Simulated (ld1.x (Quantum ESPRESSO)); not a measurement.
# A PAW potential for selenium, from input to tests, part 2 of 2

Do these settings give a usable potential? It is generated, then checked for transferability, scattering, ghosts and hardness.

ld1.x (Quantum ESPRESSO) 7.5; PBEsol, scalar-relativistic. Step numbers count through all parts.

## (3) Transferability test

File Se.test.in:

```
 &input
   title='Se', zed=34., rel=1, dft='PBESOL', iswitch=2,
   config='[Ar] 3d10 4s2 4p3.75 4f-2'
 /
 &test
   file_pseudo='Se.UPF', nconf=8,
   configts(1)='3s2 3p6 3d10 4s2 4p3.75',
   configts(2)='3s2 3p6 3d10 4s2 4p4',
   configts(3)='3s2 3p6 3d10 4s2 4p3',
   configts(4)='3s2 3p6 3d10 4s2 4p2',
   configts(5)='3s2 3p6 3d10 4s1 4p4',
   configts(6)='3s2 3p6 3d10 4s2 4p1',
   configts(7)='3s2 3p5 3d10 4s2 4p4',
   configts(8)='3s2 3p6 3d10 4s2 4p3.5'
 /
```

Command:

```
$ ld1.x < Se.test.in > Se.test.out
```

Se.test.out, the pseudopotential blocks:

```text
     ---------------------- Testing the pseudopotential ----------------------

     Se
     scalar relativistic calculation

     atomic number is 34.00   valence charge is 24.00
     dft =SLA  PW   PSX  PSC   lsd =0 sic =0 latt =0  beta=0.20 tr2=1.0E-14
     mesh =1211 r(mesh) =  99.34906 xmin = -7.00 dx = 0.01250

     n l     nl             e AE (Ry)        e PS (Ry)    De AE-PS (Ry)
     1 0     3S   1( 2.00)      -15.84116      -15.84069       -0.00047
     2 1     3P   1( 6.00)      -11.40659      -11.40614       -0.00045
     3 2     3D   1(10.00)       -4.08329       -4.08286       -0.00043
     2 0     4S   1( 2.00)       -1.43695       -1.43694       -0.00001
     3 1     4P   1( 3.75)       -0.63257       -0.63252       -0.00005

     eps = 5.7E-15  iter =  8

     Etot =   -4856.467667 Ry,   -2428.233833 Ha,  -66075.608738 eV
     Etotps =  -852.849598 Ry,    -426.424799 Ha,  -11603.609916 eV

     Ekin =     815.746506 Ry,     407.873253 Ha,   11098.796631 eV
     Encl =   -2113.214583 Ry,   -1056.607292 Ha,  -28751.749125 eV
     Ehrt =     616.715104 Ry,     308.357552 Ha,    8390.836453 eV
     Ecxc =    -172.096626 Ry,     -86.048313 Ha,   -2341.493875 eV
     (Ecc =      -6.899855 Ry,      -3.449928 Ha,     -93.877314 eV)

     ---------------------- End of pseudopotential test ----------------------

     ---------------------- Testing the pseudopotential ----------------------

     Se
     scalar relativistic calculation

     atomic number is 34.00   valence charge is 24.00
     dft =SLA  PW   PSX  PSC   lsd =0 sic =0 latt =0  beta=0.20 tr2=1.0E-14
     mesh =1211 r(mesh) =  99.34906 xmin = -7.00 dx = 0.01250

     n l     nl             e AE (Ry)        e PS (Ry)    De AE-PS (Ry)
     1 0     3S   1( 2.00)      -15.66185      -15.66138       -0.00047
     2 1     3P   1( 6.00)      -11.22730      -11.22684       -0.00046
     3 2     3D   1(10.00)       -3.90422       -3.90379       -0.00044
     2 0     4S   1( 2.00)       -1.27091       -1.27091       -0.00000
     3 1     4P   1( 4.00)       -0.47848       -0.47843       -0.00005

     eps = 4.4E-15  iter =  8

     Etot =   -4856.606378 Ry,   -2428.303189 Ha,  -66077.495998 eV
     Etotps =  -852.988322 Ry,    -426.494161 Ha,  -11605.497346 eV
     dEtot_ae =      -0.138711 Ry
     dEtot_ps =      -0.138724 Ry,   Delta E=       0.000013 Ry

     Ekin =     815.884026 Ry,     407.942013 Ha,   11100.667682 eV
     Encl =   -2117.551705 Ry,   -1058.775852 Ha,  -28810.758664 eV
     Ehrt =     620.911657 Ry,     310.455828 Ha,    8447.933458 eV
     Ecxc =    -172.232300 Ry,     -86.116150 Ha,   -2343.339823 eV
     (Ecc =      -6.899855 Ry,      -3.449928 Ha,     -93.877314 eV)

     ---------------------- End of pseudopotential test ----------------------

     ---------------------- Testing the pseudopotential ----------------------

     Se
     scalar relativistic calculation

     atomic number is 34.00   valence charge is 24.00
     dft =SLA  PW   PSX  PSC   lsd =0 sic =0 latt =0  beta=0.20 tr2=1.0E-14
     mesh =1211 r(mesh) =  99.34906 xmin = -7.00 dx = 0.01250

     n l     nl             e AE (Ry)        e PS (Ry)    De AE-PS (Ry)
     1 0     3S   1( 2.00)      -16.43437      -16.43395       -0.00042
     2 1     3P   1( 6.00)      -11.99967      -11.99929       -0.00038
     3 2     3D   1(10.00)       -4.67523       -4.67485       -0.00038
     2 0     4S   1( 2.00)       -1.97535       -1.97533       -0.00002
     3 1     4P   1( 3.00)       -1.13318       -1.13312       -0.00007

     eps = 5.1E-15  iter = 11

     Etot =   -4855.808946 Ry,   -2427.904473 Ha,  -66066.646386 eV
     Etotps =  -852.190814 Ry,    -426.095407 Ha,  -11594.646696 eV
     dEtot_ae =       0.658721 Ry
     dEtot_ps =       0.658785 Ry,   Delta E=      -0.000064 Ry

     Ekin =     815.075610 Ry,     407.537805 Ha,   11089.668619 eV
     Encl =   -2098.768861 Ry,   -1049.384431 Ha,  -28555.205060 eV
     Ehrt =     603.145271 Ry,     301.572635 Ha,    8206.209465 eV
     Ecxc =    -171.642833 Ry,     -85.821417 Ha,   -2335.319719 eV
     (Ecc =      -6.899855 Ry,      -3.449928 Ha,     -93.877314 eV)

     ---------------------- End of pseudopotential test ----------------------

     ---------------------- Testing the pseudopotential ----------------------

     Se
     scalar relativistic calculation

     atomic number is 34.00   valence charge is 24.00
     dft =SLA  PW   PSX  PSC   lsd =0 sic =0 latt =0  beta=0.20 tr2=1.0E-14
     mesh =1211 r(mesh) =  99.34906 xmin = -7.00 dx = 0.01250

     n l     nl             e AE (Ry)        e PS (Ry)    De AE-PS (Ry)
     1 0     3S   1( 2.00)      -17.33509      -17.33484       -0.00026
     2 1     3P   1( 6.00)      -12.90001      -12.89982       -0.00019
     3 2     3D   1(10.00)       -5.57281       -5.57257       -0.00024
     2 0     4S   1( 2.00)       -2.76859       -2.76858       -0.00001
     3 1     4P   1( 2.00)       -1.87353       -1.87347       -0.00006

     eps = 4.3E-15  iter = 11

     Etot =   -4854.311980 Ry,   -2427.155990 Ha,  -66046.279128 eV
     Etotps =  -850.693682 Ry,    -425.346841 Ha,  -11574.277182 eV
     dEtot_ae =       2.155687 Ry
     dEtot_ps =       2.155916 Ry,   Delta E=      -0.000230 Ry

     Ekin =     813.519317 Ry,     406.759658 Ha,   11068.494177 eV
     Encl =   -2076.575515 Ry,   -1038.287758 Ha,  -28253.249206 eV
     Ehrt =     583.317118 Ry,     291.658559 Ha,    7936.433703 eV
     Ecxc =    -170.954602 Ry,     -85.477301 Ha,   -2325.955857 eV
     (Ecc =      -6.899855 Ry,      -3.449928 Ha,     -93.877314 eV)

     ---------------------- End of pseudopotential test ----------------------

     ---------------------- Testing the pseudopotential ----------------------

     Se
     scalar relativistic calculation

     atomic number is 34.00   valence charge is 24.00
     dft =SLA  PW   PSX  PSC   lsd =0 sic =0 latt =0  beta=0.20 tr2=1.0E-14
     mesh =1211 r(mesh) =  99.34906 xmin = -7.00 dx = 0.01250

     n l     nl             e AE (Ry)        e PS (Ry)    De AE-PS (Ry)
     1 0     3S   1( 2.00)      -16.55557      -16.55510       -0.00047
     2 1     3P   1( 6.00)      -12.12021      -12.11973       -0.00048
     3 2     3D   1(10.00)       -4.79305       -4.79255       -0.00049
     2 0     4S   1( 1.00)       -2.03801       -2.03798       -0.00003
     3 1     4P   1( 4.00)       -1.18343       -1.18336       -0.00007

     eps = 4.7E-16  iter = 11

     Etot =   -4854.960559 Ry,   -2427.480279 Ha,  -66055.103489 eV
     Etotps =  -851.342328 Ry,    -425.671164 Ha,  -11583.102455 eV
     dEtot_ae =       1.507108 Ry
     dEtot_ps =       1.507271 Ry,   Delta E=      -0.000163 Ry

     Ekin =     814.242816 Ry,     407.121408 Ha,   11078.337881 eV
     Encl =   -2094.756713 Ry,   -1047.378357 Ha,  -28500.617008 eV
     Ehrt =     600.694468 Ry,     300.347234 Ha,    8172.864588 eV
     Ecxc =    -171.522898 Ry,     -85.761449 Ha,   -2333.687915 eV
     (Ecc =      -6.899855 Ry,      -3.449928 Ha,     -93.877314 eV)

     ---------------------- End of pseudopotential test ----------------------

     ---------------------- Testing the pseudopotential ----------------------

     Se
     scalar relativistic calculation

     atomic number is 34.00   valence charge is 24.00
     dft =SLA  PW   PSX  PSC   lsd =0 sic =0 latt =0  beta=0.20 tr2=1.0E-14
     mesh =1211 r(mesh) =  99.34906 xmin = -7.00 dx = 0.01250

     n l     nl             e AE (Ry)        e PS (Ry)    De AE-PS (Ry)
     1 0     3S   1( 2.00)      -18.34214      -18.34219        0.00005
     2 1     3P   1( 6.00)      -13.90639      -13.90652        0.00014
     3 2     3D   1(10.00)       -6.57481       -6.57483        0.00002
     2 0     4S   1( 2.00)       -3.62854       -3.62856        0.00002
     3 1     4P   1( 1.00)       -2.67908       -2.67907       -0.00001

     eps = 5.7E-15  iter = 11

     Etot =   -4852.040763 Ry,   -2426.020381 Ha,  -66015.377641 eV
     Etotps =  -848.422144 Ry,    -424.211072 Ha,  -11543.371325 eV
     dEtot_ae =       4.426904 Ry
     dEtot_ps =       4.427455 Ry,   Delta E=      -0.000551 Ry

     Ekin =     811.131526 Ry,     405.565763 Ha,   11036.006622 eV
     Encl =   -2051.431487 Ry,   -1025.715743 Ha,  -27911.147275 eV
     Ehrt =     562.080401 Ry,     281.040201 Ha,    7647.493448 eV
     Ecxc =    -170.202584 Ry,     -85.101292 Ha,   -2315.724121 eV
     (Ecc =      -6.899855 Ry,      -3.449928 Ha,     -93.877314 eV)

     ---------------------- End of pseudopotential test ----------------------

     ---------------------- Testing the pseudopotential ----------------------

     Se
     scalar relativistic calculation

     atomic number is 34.00   valence charge is 24.00
     dft =SLA  PW   PSX  PSC   lsd =0 sic =0 latt =0  beta=0.20 tr2=1.0E-14
     mesh =1211 r(mesh) =  99.34906 xmin = -7.00 dx = 0.01250

     n l     nl             e AE (Ry)        e PS (Ry)    De AE-PS (Ry)
     1 0     3S   1( 2.00)      -17.39525      -17.39348       -0.00176
     2 1     3P   1( 5.00)      -12.94500      -12.94480       -0.00021
     3 2     3D   1(10.00)       -5.57970       -5.57776       -0.00194
     2 0     4S   1( 2.00)       -2.18074       -2.18070       -0.00004
     3 1     4P   1( 4.00)       -1.27027       -1.27033        0.00006

     eps = 6.8E-15  iter = 18

     Etot =   -4844.543658 Ry,   -2422.271829 Ha,  -65913.374330 eV
     Etotps =  -840.920629 Ry,    -420.460314 Ha,  -11441.308014 eV
     dEtot_ae =      11.924009 Ry
     dEtot_ps =      11.928970 Ry,   Delta E=      -0.004961 Ry

     Ekin =     801.859358 Ry,     400.929679 Ha,   10909.852349 eV
     Encl =   -2058.414198 Ry,   -1029.207099 Ha,  -28006.151900 eV
     Ehrt =     585.651507 Ry,     292.825754 Ha,    7968.194682 eV
     Ecxc =    -170.017295 Ry,     -85.008648 Ha,   -2313.203146 eV
     (Ecc =      -6.899855 Ry,      -3.449928 Ha,     -93.877314 eV)

     ---------------------- End of pseudopotential test ----------------------

     ---------------------- Testing the pseudopotential ----------------------

     Se
     scalar relativistic calculation

     atomic number is 34.00   valence charge is 24.00
     dft =SLA  PW   PSX  PSC   lsd =0 sic =0 latt =0  beta=0.20 tr2=1.0E-14
     mesh =1211 r(mesh) =  99.34906 xmin = -7.00 dx = 0.01250

     n l     nl             e AE (Ry)        e PS (Ry)    De AE-PS (Ry)
     1 0     3S   1( 2.00)      -16.03013      -16.02967       -0.00046
     2 1     3P   1( 6.00)      -11.59553      -11.59510       -0.00043
     3 2     3D   1(10.00)       -4.27193       -4.27152       -0.00042
     2 0     4S   1( 2.00)       -1.61014       -1.61012       -0.00001
     3 1     4P   1( 3.50)       -0.79343       -0.79337       -0.00006

     eps = 8.9E-15  iter = 11

     Etot =   -4856.289578 Ry,   -2428.144789 Ha,  -66073.185709 eV
     Etotps =  -852.671490 Ry,    -426.335745 Ha,  -11601.186627 eV
     dEtot_ae =       0.178089 Ry
     dEtot_ps =       0.178108 Ry,   Delta E=      -0.000019 Ry

     Ekin =     815.567122 Ry,     407.783561 Ha,   11096.355986 eV
     Encl =   -2108.628609 Ry,   -1054.314304 Ha,  -28689.353759 eV
     Ehrt =     612.342589 Ry,     306.171294 Ha,    8331.345348 eV
     Ecxc =    -171.952592 Ry,     -85.976296 Ha,   -2339.534202 eV
     (Ecc =      -6.899855 Ry,      -3.449928 Ha,     -93.877314 eV)

     ---------------------- End of pseudopotential test ----------------------
```

Energies count from the reference configuration 3s2 3p6 3d10 4s2 4p3.75; the error is all-electron less pseudo.

| valence configuration | charge | ΔE all-electron (eV) | error AE − PS (meV) |
| --- | --- | --- | --- |
| 3s2 3p6 3d10 4s2 4p4 | 0 | -1.887 | +0.2 |
| 3s2 3p6 3d10 4s2 4p3 | +1 | 8.962 | -0.9 |
| 3s2 3p6 3d10 4s2 4p2 | +2 | 29.330 | -3.1 |
| 3s2 3p6 3d10 4s1 4p4 | +1 | 20.505 | -2.2 |
| 3s2 3p6 3d10 4s2 4p1 | +3 | 60.231 | -7.5 |
| 3s2 3p5 3d10 4s2 4p4 | +1 | 162.234 | -67 |
| 3s2 3p6 3d10 4s2 4p3.5 | +0.5 | 2.423 | -0.3 |

## (4) Does it scatter like the atom?

Taken from the files of the generation run. The phase is arctan(r·u′/u) with u = r·R, unwrapped, with energies in Ry. A pole is an energy at which the radial function vanishes at the test radius. The pseudo phase is shifted by a multiple of π to meet the all-electron one at the reference energy. Levels narrower than the energy grid can be missing from the poles. Left out: p, where the overlap operator is not positive , so their phases aren't trusted. The last column is the largest difference on the grid between −1 and +1 Ry.

| channel | radius (bohr) | reference (Ry) | poles AE | poles PS | window around the reference with phases within 0.05 rad (Ry) | largest difference near zero (rad) |
| --- | --- | --- | --- | --- | --- | --- |
| s | 1.24 | -1.44 | -15.45 | -15.45 | the whole range | 0.003 |
| d | 1.24 | -4.08 | -3.23 | -3.23 | the whole range | 0.000 |
| f | 1.24 | 0.10 | none | none | the whole range | 0.000 |

Phases (rad) along the scan:

| E (Ry) | s AE | s PS | f AE | f PS |
| --- | --- | --- | --- | --- |
| -18.00 | 1.275 | 1.276 | 1.399 | 1.399 |
| -17.04 | 1.167 | 1.169 | 1.395 | 1.395 |
| -16.08 | -0.783 | -0.780 | 1.391 | 1.391 |
| -15.12 | -1.642 | -1.641 | 1.386 | 1.386 |
| -14.16 | -1.724 | -1.723 | 1.381 | 1.381 |
| -13.20 | -1.760 | -1.760 | 1.376 | 1.376 |
| -12.24 | -1.785 | -1.785 | 1.371 | 1.371 |
| -11.28 | -1.807 | -1.806 | 1.365 | 1.365 |
| -10.32 | -1.827 | -1.827 | 1.358 | 1.358 |
| -9.36 | -1.849 | -1.848 | 1.351 | 1.351 |
| -8.40 | -1.873 | -1.872 | 1.343 | 1.343 |
| -7.44 | -1.901 | -1.900 | 1.334 | 1.334 |
| -6.48 | -1.933 | -1.933 | 1.324 | 1.324 |
| -5.52 | -1.974 | -1.973 | 1.312 | 1.312 |
| -4.56 | -2.026 | -2.026 | 1.300 | 1.300 |
| -3.60 | -2.096 | -2.095 | 1.285 | 1.285 |
| -2.64 | -2.193 | -2.193 | 1.268 | 1.268 |
| -1.68 | -2.337 | -2.337 | 1.247 | 1.247 |
| -0.72 | -2.560 | -2.559 | 1.222 | 1.222 |
| 0.24 | -2.904 | -2.902 | 1.192 | 1.192 |
| 1.20 | -3.352 | -3.347 | 1.153 | 1.153 |
| 2.16 | -3.767 | -3.759 | 1.103 | 1.103 |
| 3.12 | -4.055 | -4.046 | 1.034 | 1.034 |
| 4.08 | -4.239 | -4.230 | 0.935 | 0.935 |

## (5) Cutoff and ghost test in a Bessel basis

This step uses the generator's waves and projectors in a separate script. Basis: spherical Bessel functions vanishing at 20 bohr, q² up to the cutoff; potential fixed at the reference.

No cutoffs are read. The overlap operator is not positive in p (lowest eigenvalue -0.122), so the test is not defined there. The ghost test is not conclusive.

## (6) Results

What follows sums up all 2 parts.

| quantity | value |
| --- | --- |
| cutoffs | not determined |
| bound ghosts | not determined |
| largest test error (AE − PS) | -67 meV, for 3s2 3p5 3d10 4s2 4p4 |
| largest phase difference near zero energy, channels read | 0.003 rad |
| lowest eigenvalue of the overlap (Bessel basis) | -0.122 (p) |

In words: The overlap operator is not positive definite in p, so a plane-wave run would break down once the basis is large enough. By total energies transferability is fair: the largest error is 67 meV on 162.2 eV, for 3s2 3p5 3d10 4s2 4p4. That test lies far up in energy; among those under 40 eV, nearer to bonding, the largest error is 3.1 meV. No cutoffs are read. Ghosts could not be judged. Near zero energy the phases of the channels with partial waves that could be evaluated agree within 0.003 rad.

Run time: the run behind this needed 1.7 s (wall time) on one thread of Arm Neoverse V2. The machine was shared with other jobs, which can slow a run.
